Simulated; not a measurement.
# Sr5Mn5O13: the cost of one run

Computed with an electronic-structure code (DFT, PAW plane waves, r2scan+U, unless a step's input says otherwise).

### 1 The system as given

It takes space group P4/m (No. 83, tetragonal). The conventional cell has a = 8.615 Å, b = 8.615 Å, c = 3.810 Å, α = 90.00°, β = 90.00°, γ = 90.00°. Sr (site symmetry 4/m) is surrounded by 12 O at 2.77 to 2.95 Å. Around Sr (site symmetry m) lie 10 O at 2.59 to 2.75 Å. Mn (site symmetry 4/m) has 6 O at 1.91 to 1.92 Å in its first shell of neighbours. Mn (site symmetry m) is surrounded by 5 O at 1.85 to 2.03 Å. Around O (site symmetry 4/m) lie 2 Mn at 1.91 Å and 4 Sr at 2.62 Å. O (site symmetry m) is surrounded by 2 Mn at 1.92 Å and 3 Sr at 2.67 to 2.75 Å. O (site symmetry m) has 2 Mn at 1.85 to 2.03 Å and 4 Sr at 2.63 to 2.77 Å in its first shell of neighbours. O (site symmetry m) has 2 Mn at 1.92 to 1.96 Å and 4 Sr at 2.59 to 2.73 Å in its first shell of neighbours.

Coordinates:

```cif
data_structure
_symmetry_space_group_name_H-M 'P4/m'
_symmetry_Int_Tables_number 83
_cell_length_a 8.6147
_cell_length_b 8.6147
_cell_length_c 3.8102
_cell_angle_alpha 90.000
_cell_angle_beta 90.000
_cell_angle_gamma 90.000
_cell_volume 282.76
loop_
_atom_site_label
_atom_site_type_symbol
_atom_site_symmetry_multiplicity
_atom_site_Wyckoff_symbol
_atom_site_fract_x
_atom_site_fract_y
_atom_site_fract_z
_atom_site_occupancy
Sr1 Sr 1 d 0.50000 0.50000 0.50000 1
Sr2 Sr 4 k 0.11459 0.71794 0.50000 1
Mn1 Mn 1 a 0.00000 0.00000 0.00000 1
Mn2 Mn 4 j 0.19721 0.40167 0.00000 1
O1 O 1 b 0.00000 0.00000 0.50000 1
O2 O 4 k 0.16860 0.41252 0.50000 1
O3 O 4 j 0.40274 0.28708 0.00000 1
O4 O 4 j 0.07523 0.20980 0.00000 1
```

### 2 A run

The input, input.yaml:

```yaml
crystal:
  lattice:
    - [8.61468, 0.0, 0.0]
    - [0.0, 8.61468, 0.0]
    - [0.0, 0.0, 3.81019]
  atoms:
    - { symbol: Sr, position: [0.5, 0.5, 0.5] }
    - { symbol: Sr, position: [0.11459, 0.71794, 0.5] }
    - { symbol: Sr, position: [0.28206, 0.11459, 0.5] }
    - { symbol: Sr, position: [0.88541, 0.28206, 0.5] }
    - { symbol: Sr, position: [0.71794, 0.88541, 0.5] }
    - { symbol: Mn, position: [0.0, 0.0, 0.0], spin: 4.5 }
    - { symbol: Mn, position: [0.19721, 0.40167, 0.0], spin: 4.5 }
    - { symbol: Mn, position: [0.59833, 0.19721, 0.0], spin: 4.5 }
    - { symbol: Mn, position: [0.80279, 0.59833, 0.0], spin: 4.5 }
    - { symbol: Mn, position: [0.40167, 0.80279, 0.0], spin: 4.5 }
    - { symbol: O, position: [0.0, 0.0, 0.5] }
    - { symbol: O, position: [0.1686, 0.41252, 0.5] }
    - { symbol: O, position: [0.58748, 0.1686, 0.5] }
    - { symbol: O, position: [0.8314, 0.58748, 0.5] }
    - { symbol: O, position: [0.41252, 0.8314, 0.5] }
    - { symbol: O, position: [0.40274, 0.28708, 0.0] }
    - { symbol: O, position: [0.71292, 0.40274, 0.0] }
    - { symbol: O, position: [0.59726, 0.71292, 0.0] }
    - { symbol: O, position: [0.28708, 0.59726, 0.0] }
    - { symbol: O, position: [0.07523, 0.2098, 0.0] }
    - { symbol: O, position: [0.7902, 0.07523, 0.0] }
    - { symbol: O, position: [0.92477, 0.7902, 0.0] }
    - { symbol: O, position: [0.2098, 0.92477, 0.0] }
  symmetry: { tolerance: 0.0003 }
hamiltonian:
  xc: r2scan
  pseudopotentials: { kind: paw, paw: { folder: soft_1 } }
  hubbard: { sites: [{ species: Mn, l: d, u_eff: 2.7 }] }
basis:
  ecutwfc: 500
magnetization:
  spin_polarized: true
scf:
  occupations: { method: fermi_dirac, width: 0.05 }
kpoints:
  mp_grid: { grid: [3, 3, 6], shift: [0, 0, 0] }
output:
  forces: true
  stress: true
  eigenvalues: true
```

Command:

```console
dft run input.yaml --threads 6 --pin off --max-ram 14336MiB --backend cpu --events-out ev --progress --plain --runs-dir out
```

Q: Estimate wall time and peak memory on 6 threads of Intel Xeon Platinum 8259CL at 2.50GHz (Skylake/Cascade Lake), shared host.

About 91 s, with a peak of 2.9 GiB.
